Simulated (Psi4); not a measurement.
# Na2F2 ((NaF)2 ring): HF/STO-3G, part 2 of 2

Psi4 1.11.

## (3) The doublet cation

The input, f2na2.py:

```python
import psi4

psi4.set_memory(1600000000)
psi4.set_num_threads(1)
psi4.core.set_output_file('run.log', False)

m = psi4.geometry("""
1 2
Na    -0.03327808    -2.41771560     0.92229973
F     -1.83496186     0.62325057     1.56503338
Na     0.03178519     2.41610934    -0.92080685
F      1.83645475    -0.62164431    -1.56654516
units bohr
symmetry c1
no_reorient
no_com
""")

options = {'basis': 'STO-3G', 'reference': 'uhf', 'puream': True, 'e_convergence': 1e-09, 'd_convergence': 1e-08, 'scf_type': 'pk', 'maxiter': 200}
psi4.set_options(options)

e, wfn = psi4.gradient("scf", molecule=m, return_wfn=True)
print('gradient / Eh bohr^-1')
print(e.np.round(6))
print(f'energy = {wfn.energy():.10f} Eh')
for k, v in sorted(psi4.core.scalar_variables().items()):
    print(f'{k:45s} {v:18.10f}')
```

On the command line:

```console
$ python f2na2.py
```

run.log:

```text
gradient() will perform analytic gradient computation.

   => Loading Basis Set <=

    Name: STO-3G
    Role: ORBITAL
    Keyword: BASIS

         ---------------------------------------------------------
                                   SCF
                              UHF Reference
                        1 Threads,   1525 MiB Core
         ---------------------------------------------------------

  ==> Geometry <==

    Molecular point group: c1
    Full point group: C1

    Geometry (in Bohr), charge = 1, multiplicity = 2:

       Center              X                  Y                   Z               Mass
    ------------   -----------------  -----------------  -----------------  -----------------
         NA          -0.033278080000    -2.417715600000     0.922299730000    22.989769282000
         F           -1.834961860000     0.623250570000     1.565033380000    18.998403162730
         NA           0.031785190000     2.416109340000    -0.920806850000    22.989769282000
         F            1.836454750000    -0.621644310000    -1.566545160000    18.998403162730

  Running in c1 symmetry.

  Rotational constants: A =      0.25517  B =      0.19565  C =      0.11074 [cm^-1]
  Rotational constants: A =   7649.77870  B =   5865.54184  C =   3319.94327 [MHz]
  Nuclear repulsion =  149.893325599997354

  Charge       = 1
  Multiplicity = 2
  Electrons    = 39
  Nalpha       = 20
  Nbeta        = 19

  ==> Algorithm <==

  SCF Algorithm Type is PK.
  DIIS enabled.
  MOM disabled.
  Fractional occupation disabled.
  Guess Type is SAD.
  Energy threshold   = 1.00e-09
  Density threshold  = 1.00e-08
  Integral threshold = 1.00e-12

  ==> Primary Basis <==

  Basis Set: STO-3G
    Blend: STO-3G
    Number of shells: 16
    Number of basis functions: 28
    Number of Cartesian functions: 28
    Spherical Harmonics?: true
    Max angular momentum: 1

  ==> Integral Setup <==

  Using in-core PK algorithm.
   Calculation information:
      Number of atoms:                   4
      Number of AO shells:              16
      Number of primitives:             48
      Number of atomic orbitals:        28
      Number of basis functions:        28

      Integral cutoff                 1.00e-12
      Number of threads:                 1

  Performing in-core PK
  Using 165242 doubles for integral storage.
  We computed 8233 shell quartets total.
  Whereas there are 9316 unique shell quartets.

  ==> DiskJK: Disk-Based J/K Matrices <==

    J tasked:                  Yes
    K tasked:                  Yes
    wK tasked:                  No
    Memory [MiB]:             1144
    Schwarz Cutoff:          1E-12

  Minimum eigenvalue in the overlap matrix is 3.4634467150E-01.
  Reciprocal condition number of the overlap matrix is 1.8115710118E-01.
    Using symmetric orthogonalization.

  ==> Pre-Iterations <==

  SCF Guess: Superposition of Atomic Densities via on-the-fly atomic UHF (no occupation information).

   -------------------------
    Irrep   Nso     Nmo
   -------------------------
     A         28      28
   -------------------------
    Total      28      28
   -------------------------

  ==> Iterations <==

                        Total Energy        Delta E     RMS |[F,P]|

   @UHF iter SAD:  -513.48641946435657   -5.13486e+02   0.00000e+00
   @UHF iter   1:  -515.69512390746559   -2.20870e+00   9.29601e-03 DIIS/ADIIS
   @UHF iter   2:  -515.74835461596354   -5.32307e-02   2.41345e-03 DIIS/ADIIS
   @UHF iter   3:  -515.75176442429665   -3.40981e-03   7.97381e-04 DIIS/ADIIS
   @UHF iter   4:  -515.75264337293765   -8.78949e-04   2.60263e-04 DIIS/ADIIS
   @UHF iter   5:  -515.75274305877565   -9.96858e-05   2.67732e-05 DIIS
   @UHF iter   6:  -515.75274413948500   -1.08071e-06   1.33978e-05 DIIS
   @UHF iter   7:  -515.75274462437005   -4.84885e-07   1.43752e-05 DIIS
   @UHF iter   8:  -515.75274263153074    1.99284e-06   8.57755e-06 DIIS
   @UHF iter   9:  -515.75274165950043    9.72030e-07   1.37159e-06 DIIS
   @UHF iter  10:  -515.75274166426163   -4.76120e-09   1.18503e-06 DIIS
   @UHF iter  11:  -515.75274167506404   -1.08024e-08   9.43427e-07 DIIS
   @UHF iter  12:  -515.75274169155693   -1.64929e-08   3.56165e-07 DIIS
   @UHF iter  13:  -515.75274169209365   -5.36716e-10   1.74941e-07 DIIS
   @UHF iter  14:  -515.75274169218562   -9.19727e-11   1.43856e-07 DIIS
   @UHF iter  15:  -515.75274169238355   -1.97929e-10   8.80839e-08 DIIS
   @UHF iter  16:  -515.75274169248132   -9.77707e-11   3.19500e-08 DIIS
   @UHF iter  17:  -515.75274169248655   -5.22959e-12   2.73150e-08 DIIS
   @UHF iter  18:  -515.75274169249008   -3.52429e-12   2.42953e-08 DIIS
   @UHF iter  19:  -515.75274169250474   -1.46656e-11   8.15864e-09 DIIS
  Energy and wave function converged.

  ==> Post-Iterations <==

   @Spin Contamination Metric:   5.049928461E-02
   @S^2 Expected:                7.500000000E-01
   @S^2 Observed:                8.004992846E-01
   @S   Expected:                5.000000000E-01
   @S   Observed:                5.000000000E-01

    Orbital Energies [Eh]
    ---------------------

    Alpha Occupied:

       1A    -40.401768     2A    -40.401337     3A    -26.100261
       4A    -26.094004     5A     -2.967091     6A     -2.966450
       7A     -1.694234     8A     -1.684913     9A     -1.625084
      10A     -1.622497    11A     -1.621303    12A     -1.620737
      13A     -1.590816    14A     -1.588327    15A     -0.753856
      16A     -0.716159    17A     -0.684616    18A     -0.677051
      19A     -0.672400    20A     -0.667471

    Alpha Virtual:

      21A      0.274025    22A      0.307783    23A      0.513053
      24A      0.568622    25A      0.620132    26A      0.630541
      27A      0.686275    28A      0.877776

    Beta Occupied:

       1A    -40.403856     2A    -40.403425     3A    -26.082324
       4A    -26.076296     5A     -2.971065     6A     -2.970454
       7A     -1.654127     8A     -1.643384     9A     -1.627155
      10A     -1.625172    11A     -1.622923    12A     -1.622254
      13A     -1.526467    14A     -1.514849    15A     -0.653177
      16A     -0.645736    17A     -0.638573    18A     -0.635308
      19A     -0.373067

    Beta Virtual:

      20A     -0.059375    21A      0.289017    22A      0.305069
      23A      0.507459    24A      0.564021    25A      0.637425
      26A      0.660099    27A      0.686661    28A      0.864896

    Final Occupation by Irrep:
              A
    DOCC [    19 ]
    SOCC [     1 ]
    NA   [    20 ]
    NB   [    19 ]

  @UHF Final Energy:  -515.75274169250474

   => Energetics <=

    Nuclear Repulsion Energy =            149.8933255999973539
    One-Electron Energy =               -1020.4521458130809606
    Two-Electron Energy =                 354.8060785205789216
    Total Energy =                       -515.7527416925047419

  UHF NO Occupations:
  HONO-2 :   18  A 1.9998449
  HONO-1 :   19  A 1.9747005
  HONO-0 :   20  A 1.0000000
  LUNO+0 :   21  A 0.0252995
  LUNO+1 :   22  A 0.0001551
  LUNO+2 :   23  A 0.0000524
  LUNO+3 :   24  A 0.0000392

Computation Completed

Properties will be evaluated at   0.000000,   0.000000,   0.000000 [a0]

Properties computed using the SCF density matrix

 Multipole Moments:

 ------------------------------------------------------------------------------------
     Multipole            Electronic (a.u.)      Nuclear  (a.u.)        Total (a.u.)
 ------------------------------------------------------------------------------------

 L = 1.  Multiply by 2.5417464519 to convert [e a0] to [Debye]
 Dipole X            :         -0.0113179           -0.0029858           -0.0143037
 Dipole Y            :          0.0050723           -0.0032125            0.0018598
 Dipole Z            :          0.0098840            0.0028157            0.0126997
 Magnitude           :                                                    0.0192181

 ------------------------------------------------------------------------------------

	total time  =          1 seconds =       0.02 minutes

         ------------------------------------------------------------
                                   SCF GRAD
         ------------------------------------------------------------

  ==> Geometry <==

    Molecular point group: c1
    Full point group: C1

    Geometry (in Bohr), charge = 1, multiplicity = 2:

       Center              X                  Y                   Z               Mass
    ------------   -----------------  -----------------  -----------------  -----------------
         NA          -0.033278080000    -2.417715600000     0.922299730000    22.989769282000
         F           -1.834961860000     0.623250570000     1.565033380000    18.998403162730
         NA           0.031785190000     2.416109340000    -0.920806850000    22.989769282000
         F            1.836454750000    -0.621644310000    -1.566545160000    18.998403162730

  Nuclear repulsion =  149.893325599997354

  ==> Basis Set <==

  Basis Set: STO-3G
    Blend: STO-3G
    Number of shells: 16
    Number of basis functions: 28
    Number of Cartesian functions: 28
    Spherical Harmonics?: true
    Max angular momentum: 1

  ==> DirectJKGrad: Integral-Direct SCF Gradients <==

    Gradient:                    1
    J tasked:                  Yes
    K tasked:                  Yes
    wK tasked:                  No
    Integrals threads:           1
    Schwarz Cutoff:          1E-12

  -Total Gradient:
     Atom            X                  Y                   Z
    ------   -----------------  -----------------  -----------------
       1       -0.000209122140     0.017412271714    -0.006206914004
       2       -0.009514400838     0.003619229820     0.007971847966
       3       -0.000819111128    -0.017669113091     0.007304261435
       4        0.010542634107    -0.003362388441    -0.009069195397

	total time  =          0 seconds =       0.00 minutes
```

On the terminal:

```text
gradient / Eh bohr^-1
[[-0.000209  0.017412 -0.006207]
 [-0.009514  0.003619  0.007972]
 [-0.000819 -0.017669  0.007304]
 [ 0.010543 -0.003362 -0.009069]]
energy = -515.7527416925 Eh
CURRENT ENERGY                                   -515.7527416925
CURRENT REFERENCE ENERGY                         -515.7527416925
DD SOLVATION ENERGY                                 0.0000000000
HF KINETIC ENERGY                                 506.1627090938
HF POTENTIAL ENERGY                             -1021.9154507863
HF TOTAL ENERGY                                  -515.7527416925
HF VIRIAL RATIO                                     2.0189465412
NUCLEAR REPULSION ENERGY                          149.8933256000
ONE-ELECTRON ENERGY                             -1020.4521458131
PCM POLARIZATION ENERGY                             0.0000000000
PE ENERGY                                           0.0000000000
SCF ITERATION ENERGY                             -515.7527416925
SCF ITERATIONS                                     19.0000000000
SCF TOTAL ENERGY                                 -515.7527416925
TWO-ELECTRON ENERGY                               354.8060785206
```

Wall time 1.7 s (1 thread of Intel Xeon Platinum 8488C (Sapphire Rapids), shared host); peak memory 0.18 GiB.

## (4) Outcome

This closing draws on all 2 parts.

At HF/STO-3G:

```
                                                    quantity          value
                                 singlet Na2F2: total energy  -515.85568 Eh
                                singlet Na2F2: dipole moment         0.01 D
                                  singlet Na2F2: HOMO energy       -4.17 eV
                                  singlet Na2F2: LUMO energy       14.24 eV
                                singlet Na2F2: HOMO–LUMO gap       18.40 eV
                     singlet Na2F2: largest force on an atom     2.156 eV/Å
                                doublet cation: total energy  -515.75274 Eh
          doublet cation: HOMO energy (highest over α and β)      -10.15 eV
           doublet cation: LUMO energy (lowest over α and β)       -1.62 eV
                                        doublet cation: ⟨S²⟩          0.800
                    doublet cation: largest force on an atom     0.984 eV/Å
vertical ionisation energy (to the doublet cation), in doubt       2.801 eV
```

In words: Removing an electron at fixed nuclei costs 2.80 eV (270 kJ/mol). The largest force (singlet Na2F2) is 2.16 eV/Å: the shape isn't a stationary point for this species at this level. The negative HOMO energy of the first species, 4.17 eV, lies 1.37 eV above that difference. In a minimal basis such a difference can be off by several eV, whatever the method.
